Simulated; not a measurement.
**Nudged elastic band run: Si$_{8}$O$_{17}$**

Input file:

```yaml
crystal:
  lattice:
    - [5.889068, 0.0, 0.0]
    - [0.0, 5.3272, 0.0]
    - [0.0, 0.0, 15.7566]
  atoms:
    - { symbol: Si, position: [0.0, 0.0, 0.0634655] }
    - { symbol: Si, position: [0.5, 0.25, 0.0634655] }
    - { symbol: O, position: [7.574e-05, 0.00164592, 0.17324522] }
    - { symbol: O, position: [0.1923, 0.25, 0.0634655] }
    - { symbol: O, position: [0.49999285, 0.00154936, 0.13323377] }
    - { symbol: O, position: [0.8077, 0.25, 0.0634655] }
    - { symbol: Si, position: [0.50000335, -0.00272436, 0.25487597] }
    - { symbol: Si, position: [6.638e-05, 0.24995062, 0.25995243] }
    - { symbol: O, position: [0.49973783, -0.02760118, 0.37026768], spin: 0.18 }
    - { symbol: O, position: [0.68878838, 0.24996457, 0.25425718] }
    - { symbol: O, position: [6.352e-05, -0.00263719, 0.3220491] }
    - { symbol: O, position: [0.31124592, 0.24994666, 0.25416777] }
    - { symbol: Si, position: [0.0, 0.5, 0.0634655] }
    - { symbol: Si, position: [0.5, 0.75, 0.0634655] }
    - { symbol: O, position: [1.477e-05, 0.4983774, 0.17324605] }
    - { symbol: O, position: [0.1923, 0.75, 0.0634655] }
    - { symbol: O, position: [0.50002956, 0.4984432, 0.13324516] }
    - { symbol: O, position: [0.8077, 0.75, 0.0634655] }
    - { symbol: Si, position: [0.50003239, 0.50264408, 0.25484286] }
    - { symbol: Si, position: [9.64e-06, 0.74995709, 0.25722424] }
    - { symbol: O, position: [0.50025668, 0.52730119, 0.37022581], spin: 0.18 }
    - { symbol: O, position: [0.69183521, 0.75002281, 0.24720182] }
    - { symbol: O, position: [7.839e-05, 0.50254725, 0.32204119] }
    - { symbol: O, position: [0.30824642, 0.74993217, 0.24721986] }
    - { symbol: O, position: [0.49860203, 0.74982141, 0.41222616], spin: 0.27 }
magnetization:
  spin_polarized: true
basis:
  ecutwfc: 420.0
kpoints:
  mp_grid: { grid: [2, 2, 1] }
hamiltonian:
  xc: pbesol
  pseudopotentials: { kind: paw, paw: { folder: soft_1 } }
scf:
  occupations: { method: gaussian, width: 0.05 }
  lower_state_search: "off"
neb:
  images: 5
  f_tol: 0.05
  initial_path: idpp
  max_iterations: 41
  optimiser: lbfgs
  constraints: [{ sites: [0, 1, 3, 5, 12, 13, 15, 17] }]
  final_atoms:
    - { symbol: Si, position: [0.0, 0.0, 0.0634655] }
    - { symbol: Si, position: [0.5, 0.25, 0.0634655] }
    - { symbol: O, position: [1.477e-05, -0.0016226, 0.17324605] }
    - { symbol: O, position: [0.1923, 0.25, 0.0634655] }
    - { symbol: O, position: [0.50002956, -0.0015568, 0.13324516] }
    - { symbol: O, position: [0.8077, 0.25, 0.0634655] }
    - { symbol: Si, position: [0.50003239, 0.00264408, 0.25484286] }
    - { symbol: Si, position: [9.64e-06, 0.24995709, 0.25722424] }
    - { symbol: O, position: [0.50025668, 0.02730119, 0.37022581] }
    - { symbol: O, position: [0.69183521, 0.25002281, 0.24720182] }
    - { symbol: O, position: [7.839e-05, 0.00254725, 0.32204119] }
    - { symbol: O, position: [0.30824642, 0.24993217, 0.24721986] }
    - { symbol: Si, position: [0.0, 0.5, 0.0634655] }
    - { symbol: Si, position: [0.5, 0.75, 0.0634655] }
    - { symbol: O, position: [7.574e-05, 0.50164592, 0.17324522] }
    - { symbol: O, position: [0.1923, 0.75, 0.0634655] }
    - { symbol: O, position: [0.49999285, 0.50154936, 0.13323377] }
    - { symbol: O, position: [0.8077, 0.75, 0.0634655] }
    - { symbol: Si, position: [0.50000335, 0.49727564, 0.25487597] }
    - { symbol: Si, position: [6.638e-05, 0.74995062, 0.25995243] }
    - { symbol: O, position: [0.49973783, 0.47239882, 0.37026768] }
    - { symbol: O, position: [0.68878838, 0.74996457, 0.25425718] }
    - { symbol: O, position: [6.352e-05, 0.49736281, 0.3220491] }
    - { symbol: O, position: [0.31124592, 0.74994666, 0.25416777] }
    - { symbol: O, position: [0.49860203, 1.24982141, 0.41222616] }
  order_check: true
```

Command:

```bash
$ dft run input.yaml --threads 2 --pin off --max-ram 5120MiB --backend cpu --events-out ev --progress --plain --runs-dir out
```

Output, in part (warnings, iteration lines):

```
NEB end point (image 0): max|allowed force component| = 1.375e-2 eV/Å (the criterion of neb.relax_end_points is 1.000e-2)
NEB end point (image 6): max|allowed force component| = 1.375e-2 eV/Å (the criterion of neb.relax_end_points is 1.000e-2)
NEB iter   1: max|band force component| = 7.499e0 eV/Å  barrier→ = 2.7653 eV  barrier← = 2.7653 eV  Δτ_max = 0.1071 Å  (172 SCF iters)
NEB iter   2: max|band force component| = 3.334e0 eV/Å  barrier→ = 2.0615 eV  barrier← = 2.0615 eV  Δτ_max = 0.0308 Å  (76 SCF iters)
NEB iter   3: max|band force component| = 2.131e0 eV/Å  barrier→ = 1.8879 eV  barrier← = 1.8879 eV  Δτ_max = 0.1327 Å  (92 SCF iters)
NEB iter   4: max|band force component| = 4.030e0 eV/Å  barrier→ = 1.9314 eV  barrier← = 1.9314 eV  Δτ_max = 0.0576 Å  (156 SCF iters)
NEB iter   5: max|band force component| = 3.273e0 eV/Å  barrier→ = 1.7517 eV  barrier← = 1.7517 eV  Δτ_max = 0.0273 Å  (110 SCF iters)
NEB iter   6: max|band force component| = 6.123e-1 eV/Å  barrier→ = 1.6735 eV  barrier← = 1.6735 eV  Δτ_max = 0.0095 Å  (84 SCF iters)
NEB iter   7: max|band force component| = 1.034e0 eV/Å  barrier→ = 1.6668 eV  barrier← = 1.6668 eV  Δτ_max = 0.0148 Å  (80 SCF iters)
NEB iter   8: max|band force component| = 1.112e0 eV/Å  barrier→ = 1.6569 eV  barrier← = 1.6569 eV  Δτ_max = 0.0159 Å  (81 SCF iters)
[... lines left out ...]
Error: NEB band did not converge after 41 iterations: max|band force component| = 8.48e-1 eV/Å (threshold 5.0e-2); raise `neb.max_iterations` in a new run, which can start from the last band evaluated (`neb.initial_path`, with `crystal.atoms` and `neb.final_atoms` set to its first and last images), …
```

The run ended unconverged. The band didn't meet its force threshold, so its energies are provisional: the largest band force was still 0.85 eV/Å, and over the last iterations the top stayed at 1.48 eV. Limits of this set-up: coarse k mesh, thin slab, slab without dipole correction, PAW files made for another functional.

Final band:

```csv
image,path coordinate (Å),energy (eV)
0,0.00,0.00
1,0.64,0.52
2,1.26,1.27
3,1.87,1.47
4,2.48,1.27
5,3.11,0.52
6,3.75,0.00
```

The run took 46 min on 2 threads of Intel(R) Xeon(R) Platinum 8488C (Sapphire Rapids), on a shared host, peak memory 2.3 GiB.
